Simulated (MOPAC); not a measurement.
**[C7H5O2]− (SMILES O=C([O-])c1ccccc1) at PM7-HH**

Aim: the adiabatic ionisation energy of [C7H5O2]− at PM7-HH, from 2 runs. 

Program for the calculation: MOPAC 23.2.5.

5 further runs of the same task are left out: 5 set aside as unsound or not needed.

### 1 The molecule

[C7H5O2]−: 14 atoms, total charge -1, spin state singlet. As SMILES, `O=C([O-])c1ccccc1`. All atoms were displaced at random from a relaxed shape. The run starts from this shape.

Bond lengths: O1–C2 1.241 Å, C2–O3 1.231 Å, C2–C4 1.565 Å, C4–C5 1.412 Å, C5–C6 1.374 Å, C6–C7 1.405 Å, C7–C8 1.359 Å, C4–C9 1.362 Å, C8–C9 1.412 Å, C5–H10 1.088 Å, C6–H11 1.095 Å, C7–H12 1.100 Å, C8–H13 1.091 Å, C9–H14 1.072 Å. Some angles: O1–C2–O3 128.4°, O1–C2–C4 115.3°, O3–C2–C4 116.3°, C2–C4–C5 119.7°, C2–C4–C9 120.7°, C5–C4–C9 119.6°, C4–C5–C6 120.0°, C5–C6–C7 119.8°, C6–C7–C8 120.3°, C7–C8–C9 119.9°.

### 2 A structure relaxation at PM7-HH

c7h5o2.mop reads:

```
PM7-HH DISP GNORM=0.01 CYCLES=300 MULLIK CHARGE=-1 BONDS AUX(PRECISION=6) THREADS=1
benzoate anion

O      0.833818    -3.004645     0.549864
C      1.177633    -2.105846    -0.232964
O      2.050774    -2.139463    -1.099843
C      0.411129    -0.750973    -0.072216
C      0.680349     0.314301    -0.958876
C      0.016585     1.508942    -0.819773
C     -0.937574     1.662449     0.199560
C     -1.193620     0.641214     1.059170
C     -0.522830    -0.592101     0.906023
H      1.441267     0.157084    -1.720667
H      0.208970     2.333937    -1.513299
H     -1.494856     2.608974     0.266849
H     -1.942913     0.751058     1.844362
H     -0.746668    -1.388004     1.588128
```

The run is started by

```console
mopac c7h5o2.mop
```

c7h5o2.out:

```text
MOPAC v23.2.5
PM7-HH CALCULATION RESULTS
[...]
 *  GNORM      - EXIT WHEN GRADIENT NORM DROPS BELOW 0.010
[...]
           Empirical Formula: C7 H5 O2  =    14 atoms
      MOLECULAR POINT GROUP   :   C2v
[...]
 CYCLE:     1 TIME:   0.008 TIME LEFT:  2.00D  GRAD.:    77.584 HEAT: -94.23102
[...]
 CYCLE:    64 TIME:   0.000 TIME LEFT:  2.00D  GRAD.:     0.161 HEAT: -96.11252
[...]
     SCF FIELD WAS ACHIEVED
[...]
                              SUM =        -96.11247 KCAL/MOL = FINAL HEAT OF FORMATION
          TOTAL ENERGY            =      -1519.50285 EV
          ELECTRONIC ENERGY       =      -6313.83768 EV
          CORE-CORE REPULSION     =       4794.33483 EV
          COSMO AREA              =        147.78 SQUARE ANGSTROMS
          COSMO VOLUME            =        141.47 CUBIC ANGSTROMS
          GRADIENT NORM           =          0.16127          =       0.04310 PER ATOM
          IONIZATION POTENTIAL    =          4.805791 EV
          HOMO LUMO ENERGIES (EV) =         -4.806  3.780
          NO. OF FILLED LEVELS    =         23
          MOLECULAR WEIGHT        =        121.1153         POINT GROUP:  C2v
[...]
                             CARTESIAN COORDINATES
   1    O        0.891142431    -2.952328517     0.615643633
   2    C        1.173502761    -2.092636337    -0.226545677
   3    O        1.971791071    -2.152492178    -1.168460675
   4    C        0.420723008    -0.750940920    -0.080870497
   5    C        0.712505532     0.305163325    -0.939389116
   6    C        0.035752345     1.517242143    -0.807988932
   7    C       -0.933875780     1.668709591     0.183590133
   8    C       -1.226276909     0.608488100     1.041981126
   9    C       -0.547162927    -0.602000520     0.908391159
  10    H        1.473786788     0.159320036    -1.708347252
  11    H        0.262144603     2.340560741    -1.475804538
  12    H       -1.460335432     2.610202641     0.286991648
  13    H       -1.980283223     0.725984452     1.811869711
[...]
              NET ATOMIC CHARGES AND DIPOLE CONTRIBUTIONS
  ATOM NO.   TYPE          CHARGE      No. of ELECS.   s-Pop       p-Pop
    1          O          -0.745481        6.7455     1.88402     4.86146
    2          C           0.719507        3.2805     1.06043     2.22007
    3          O          -0.745461        6.7455     1.88402     4.86144
    4          C          -0.113101        4.1131     1.12542     2.98768
    5          C          -0.122695        4.1227     1.08997     3.03272
    6          C          -0.193077        4.1931     1.07808     3.11500
    7          C          -0.181673        4.1817     1.07603     3.10564
    8          C          -0.193083        4.1931     1.07807     3.11501
    9          C          -0.122665        4.1227     1.08997     3.03269
   10          H           0.168379        0.8316     0.83162
   11          H           0.122545        0.8775     0.87745
   12          H           0.115879        0.8841     0.88412
[...]
 DIPOLE           X         Y         Z       TOTAL
 POINT-CHG.    -4.301     7.666     0.832     8.830
 HYBRID        -0.281     0.503     0.055     0.579
 SUM           -4.583     8.169     0.887     9.408
[...]
 * JOB ENDED NORMALLY *
[...]
```

Wall time 0.24 s (1 thread of Arm Neoverse V1, shared host).

Steps, from the record of the run:

```csv
step,energy from the first frame kept (eV),largest force (eV/Å)
0,0.0000,1.7432
3,-0.0652,0.7217
6,-0.0767,0.2687
9,-0.0797,0.1633
12,-0.0809,0.1092
15,-0.0812,0.0576
18,-0.0814,0.0276
21,-0.0815,0.0241
24,-0.0816,0.0103
27,-0.0816,0.0063
30,-0.0816,0.0065
33,-0.0816,0.0152
36,-0.0817,0.0072
39,-0.0816,0.0100
42,-0.0815,0.0468
45,-0.0817,0.0155
48,-0.0817,0.0121
51,-0.0816,0.0062
54,-0.0816,0.0035
57,-0.0816,0.0059
60,-0.0815,0.0032
63,-0.0816,0.0045
```

After the run. Bond lengths: O1–C2 1.236 Å, C2–O3 1.236 Å, C2–C4 1.545 Å, C4–C5 1.392 Å, C5–C6 1.394 Å, C6–C7 1.395 Å, C7–C8 1.395 Å, C4–C9 1.392 Å, C8–C9 1.394 Å, C5–H10 1.092 Å, C6–H11 1.084 Å, C7–H12 1.084 Å, C8–H13 1.084 Å, C9–H14 1.092 Å. Some angles: O1–C2–O3 129.3°, O1–C2–C4 115.4°, O3–C2–C4 115.4°, C2–C4–C5 119.9°, C2–C4–C9 119.9°, C5–C4–C9 120.2°, C4–C5–C6 120.0°, C5–C6–C7 119.9°, C6–C7–C8 120.0°, C7–C8–C9 119.9°.

### 3 Doublet neutral C7H5O2: a geometry optimisation at PM7-HH

mol.mop reads:

```
PM7-HH GNORM=0.05 DISP CYCLES=300 AUX(PRECISION=6) T=10M THREADS=1


O      0.891142 +1    -2.952329 +1     0.615644 +1
C      1.173503 +1    -2.092636 +1    -0.226546 +1
O      1.971791 +1    -2.152492 +1    -1.168461 +1
C      0.420723 +1    -0.750941 +1    -0.080870 +1
C      0.712506 +1     0.305163 +1    -0.939389 +1
C      0.035752 +1     1.517242 +1    -0.807989 +1
C     -0.933876 +1     1.668710 +1     0.183590 +1
C     -1.226277 +1     0.608488 +1     1.041981 +1
C     -0.547163 +1    -0.602001 +1     0.908391 +1
H      1.473787 +1     0.159320 +1    -1.708347 +1
H      0.262145 +1     2.340561 +1    -1.475805 +1
H     -1.460335 +1     2.610203 +1     0.286992 +1
H     -1.980283 +1     0.725984 +1     1.811870 +1
H     -0.755289 +1    -1.446834 +1     1.568032 +1
```

The run is started by

```console
mopac mol.mop
```

mol.out, shortened:

```text
MOPAC v23.2.5
PM7-HH CALCULATION RESULTS
[...]
 *  GNORM      - EXIT WHEN GRADIENT NORM DROPS BELOW 0.050
[...]
           Empirical Formula: C7 H5 O2  =    14 atoms
      MOLECULAR POINT GROUP   :   C2v
[...]
 CYCLE:     1 TIME:   0.078 TIME LEFT: 10.00M  GRAD.:   126.860 HEAT: -1.944648
[...]
 CYCLE:   126 TIME:   0.008 TIME LEFT:  9.99M  GRAD.:     0.095 HEAT: -7.184143
[...]
     SCF FIELD WAS ACHIEVED
[...]
                              SUM =         -7.18414 KCAL/MOL = FINAL HEAT OF FORMATION
          TOTAL ENERGY            =      -1515.64720 EV
          ELECTRONIC ENERGY       =      -6307.38526 EV
          CORE-CORE REPULSION     =       4791.73806 EV
          COSMO AREA              =        148.39 SQUARE ANGSTROMS
          COSMO VOLUME            =        142.07 CUBIC ANGSTROMS
          GRADIENT NORM           =          0.09519          =       0.02544 PER ATOM
          IONIZATION POTENTIAL    =         10.445244 EV
          ALPHA SOMO LUMO (EV)    =        -10.445 -0.833
          BETA  SOMO LUMO (EV)    =        -10.446 -2.628
          NO. OF ALPHA ELECTRONS  =         23
          NO. OF BETA  ELECTRONS  =         22
          MOLECULAR WEIGHT        =        121.1153         POINT GROUP:  C2
[...]
                             CARTESIAN COORDINATES
[...]
              NET ATOMIC CHARGES AND DIPOLE CONTRIBUTIONS
  ATOM NO.   TYPE          CHARGE      No. of ELECS.   s-Pop       p-Pop
    1          O          -0.104592        6.1046     1.93175     4.17284
    2          C           0.486593        3.5134     1.10945     2.40395
    3          O          -0.439229        6.4392     1.88450     4.55473
    4          C          -0.138127        4.1381     1.07193     3.06620
    5          C          -0.078189        4.0782     1.09010     2.98809
    6          C          -0.165521        4.1655     1.08398     3.08154
    7          C          -0.104160        4.1042     1.08949     3.01467
    8          C          -0.163397        4.1634     1.08334     3.08006
    9          C          -0.101822        4.1018     1.08685     3.01498
   10          H           0.174745        0.8253     0.82525
   11          H           0.159654        0.8403     0.84035
   12          H           0.152842        0.8472     0.84716
[...]
                    (S**2)  =    0.760280
[...]
 * JOB ENDED NORMALLY *
[...]
```

It took 0.86 s on 1 thread of Arm Neoverse V1, shared host.

The path in brief:

```csv
step,energy from the first frame kept (eV),largest force (eV/Å)
0,0.0000,4.5792
6,-0.2195,0.3172
12,-0.2246,0.1247
18,-0.2256,0.0419
24,-0.2259,0.0055
30,-0.2259,0.0048
36,-0.2258,0.0114
42,-0.2257,0.0818
48,-0.2259,0.0086
54,-0.2260,0.0164
60,-0.2262,0.0633
66,-0.2268,0.0288
72,-0.2269,0.0409
78,-0.2272,0.0306
84,-0.2273,0.0157
90,-0.2273,0.0027
96,-0.2273,0.0113
102,-0.2273,0.0383
108,-0.2273,0.0262
114,-0.2273,0.0085
120,-0.2273,0.0038
125,-0.2272,0.0028
```

After the run. Bond lengths: O1–C2 1.318 Å, C2–O3 1.209 Å, C2–C4 1.489 Å, C4–C5 1.395 Å, C5–C6 1.393 Å, C6–C7 1.395 Å, C7–C8 1.395 Å, C4–C9 1.394 Å, C8–C9 1.393 Å, C5–H10 1.093 Å, C6–H11 1.090 Å, C7–H12 1.090 Å, C8–H13 1.089 Å, C9–H14 1.091 Å. Some angles: O1–C2–O3 123.7°, O1–C2–C4 110.7°, O3–C2–C4 125.6°, C2–C4–C5 117.5°, C2–C4–C9 121.4°, C5–C4–C9 121.1°, C4–C5–C6 119.3°, C5–C6–C7 120.0°, C6–C7–C8 120.3°, C7–C8–C9 120.0°.

### 4 Summary of results

Level: PM7-HH.

```
                                                                quantity           value
                                  run 1, PM7-HH: total energy at the end    -55.84070 Eh
                                              run 1, PM7-HH: HOMO energy        -4.81 eV
                                              run 1, PM7-HH: LUMO energy         3.78 eV
                                            run 1, PM7-HH: HOMO–LUMO gap         8.59 eV
                                        run 1, PM7-HH: dispersion energy    -5.84 kJ/mol
                                        run 1, PM7-HH: heat of formation  -96.1 kcal/mol
                         doublet neutral C7H5O2: total energy at the end    -55.69901 Eh
                                   doublet neutral C7H5O2: dipole moment          3.78 D
                      doublet neutral C7H5O2: HOMO energy (over α and β)       -10.45 eV
                      doublet neutral C7H5O2: LUMO energy (over α and β)        -2.63 eV
                               doublet neutral C7H5O2: dispersion energy    -5.81 kJ/mol
                               doublet neutral C7H5O2: heat of formation   -7.2 kcal/mol
                                            doublet neutral C7H5O2: ⟨S²⟩           0.760
adiabatic ionisation energy (to the doublet neutral, no zero-point term)        3.856 eV
```

The adiabatic ionisation energy (to the doublet neutral, no zero-point term) is 3.86 eV (89 kcal/mol). The optimisation (run 1, PM7-HH) took 63 steps and changed the energy by -0.082 eV. The optimisation (doublet neutral C7H5O2) took 125 steps and changed the energy by -0.227 eV.
